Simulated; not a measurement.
# UCAM-B3LYP/def2-TZVP run of CH5Ge (SMILES [CH3][GeH2])

What is the vertical doublet–quartet gap of CH5Ge at UCAM-B3LYP/def2-TZVP? 

The calculation is run with an electronic-structure code.

36 further runs of the same task are left out: 36 set aside as unsound or not needed.

**1. The molecule**

CH5Ge: 7 atoms, total charge 0, spin state doublet. SMILES: `[CH3][GeH2]`. Geometry: relaxed at PBE0-D4/def2-TZVP.

Bond lengths: C1–Ge2 1.960 Å, C1–H3 1.090 Å, C1–H4 1.090 Å, C1–H5 1.093 Å, Ge2–H6 1.546 Å, Ge2–H7 1.546 Å. Angles: C1–Ge2–H6 111.3°, C1–Ge2–H7 111.3°, Ge2–C1–H3 110.3°, Ge2–C1–H4 110.3°, Ge2–C1–H5 109.7°, H6–Ge2–H7 109.5°, H3–C1–H4 109.0°, H3–C1–H5 108.8°, H4–C1–H5 108.8°.

**2. The energy at UCAM-B3LYP/def2-TZVP**

The input, job.yaml:

```yaml
crystal:
  periodic: [false, false, false]
  atoms:
    - {symbol: C, position_ang: [-0.247600, -0.809300, -0.206400]}
    - {symbol: Ge, position_ang: [0.396000, 0.824800, 0.663000]}
    - {symbol: H, position_ang: [-1.153200, -1.166400, 0.283800]}
    - {symbol: H, position_ang: [0.513100, -1.588100, -0.157000]}
    - {symbol: H, position_ang: [-0.473200, -0.603400, -1.255600]}
    - {symbol: H, position_ang: [-0.673100, 1.940800, 0.621200]}
    - {symbol: H, position_ang: [1.699200, 1.333700, 0.005300]}
basis:
  gaussian: {orbitals: def2-TZVP}
magnetization: {spin_polarized: true, initial_magnetization: 1}
hamiltonian: {xc: {name: CAM-B3LYP}}
accuracy: high
output: {orbitals: {seedname: orbitals}}
```

Run with:

```
$ dft run job.yaml --threads 1 --pin off --max-ram 3480MiB --events-out events.jsonl --progress --plain --runs-dir runs
```

Log:

```text
Warning: RAYON_NUM_THREADS=1 ignored (pool sized by the plan → 1); use --threads N
Functional definition: CAM-B3LYP
  name "CAM-B3LYP"
  parameter alpha = 0.19
  parameter beta = 0.46
  parameter omega = 0.33/bohr
  parameter ac = 0.81
  exchange = (1 - alpha - beta)*b88_x + beta*b88_x_sr(omega) + alpha*exact_x + beta*exact_x_lr(omega)
  correlation = (1 - ac)*vwn5_c + ac*lyp_c
1947 factors; integrals over basis functions are off by at most 4.7e-9 eV
375 factors; integrals over basis functions are off by at most 2.1e-9 eV
mean field evaluation 1: about -57634.3534 eV, gradient 3.2e1 eV
mean field evaluation 2: about -57634.1420 eV, gradient 3.2e1 eV
mean field evaluation 4: about -57638.4993 eV, gradient 1.2e0 eV
mean field evaluation 8: about -57638.5451 eV, gradient 5.5e-2 eV
mean field evaluation 16: about -57638.5451 eV, gradient 1.4e-4 eV
mean field -57638.54512613 eV, -2118.1774645763 hartree, gradient 6.5e-8 eV, S^2 0.751408; 0 other end points of the search recorded, 0 dependent functions left out
reference -57638.54514479 eV, -2118.1774652618 hartree; 22, 21 occupied and 87, 88 virtual orbitals, 1947 factors
Total energy: -57638.54514479 eV, -2118.1774652618 hartree
```

Wall time 16 s (1 thread of Arm Neoverse V2, shared host); peak memory 0.51 GiB.

**3. The quartet**

The input, molecule.yaml:

```yaml
crystal:
  periodic: [false, false, false]
  atoms:
    - {symbol: C, position_ang: [-0.247600, -0.809300, -0.206400]}
    - {symbol: Ge, position_ang: [0.396000, 0.824800, 0.663000]}
    - {symbol: H, position_ang: [-1.153200, -1.166400, 0.283800]}
    - {symbol: H, position_ang: [0.513100, -1.588100, -0.157000]}
    - {symbol: H, position_ang: [-0.473200, -0.603400, -1.255600]}
    - {symbol: H, position_ang: [-0.673100, 1.940800, 0.621200]}
    - {symbol: H, position_ang: [1.699200, 1.333700, 0.005300]}
basis:
  gaussian:
    orbitals: def2-TZVP
accuracy: high
output: {orbitals: {seedname: orbitals}}
magnetization:
  spin_polarized: true
  initial_magnetization: 3
hamiltonian:
  xc: {name: CAM-B3LYP}
```

Run with:

```
$ dft run molecule.yaml --threads 1 --pin off --max-ram 3480MiB --events-out events.jsonl --progress --plain --runs-dir runs
```

Log (excerpt; [...] marks lines left out):

```text
Warning: RAYON_NUM_THREADS=1 ignored (pool sized by the plan → 1); use --threads N
[... 2 set-up lines as earlier in the session ...]
[...]
1947 factors; integrals over basis functions are off by at most 4.7e-9 eV
375 factors; integrals over basis functions are off by at most 2.1e-9 eV
[...]
mean field -57630.33068514 eV, -2117.8755894376 hartree, gradient 3.8e-8 eV, S^2 3.755294; 12 other end points of the search recorded, 0 dependent functions left out
reference -57630.33070334 eV, -2117.8755901066 hartree; 23, 20 occupied and 86, 89 virtual orbitals, 1947 factors
Total energy: -57630.33070334 eV, -2117.8755901066 hartree
```

Wall time 67 s (1 thread of Arm Neoverse V2, shared host); peak memory 0.53 GiB.

**4. Results**

Level: UCAM-B3LYP/def2-TZVP.

| quantity | value |
| --- | --- |
| doublet: total energy | -2118.17747 Eh |
| doublet: HOMO energy (highest over α and β) | -7.06 eV |
| doublet: LUMO energy (lowest over α and β) | -1.47 eV |
| doublet: ⟨S²⟩ | 0.751 |
| quartet: total energy | -2117.87559 Eh |
| quartet: HOMO energy (highest over α and β) | -2.49 eV |
| quartet: ⟨S²⟩ | 3.755 |
| vertical energy of the quartet above the doublet | 8.214 eV |

**Reading.** At this shape the quartet lies 8.21 eV (793 kJ/mol) above the doublet.
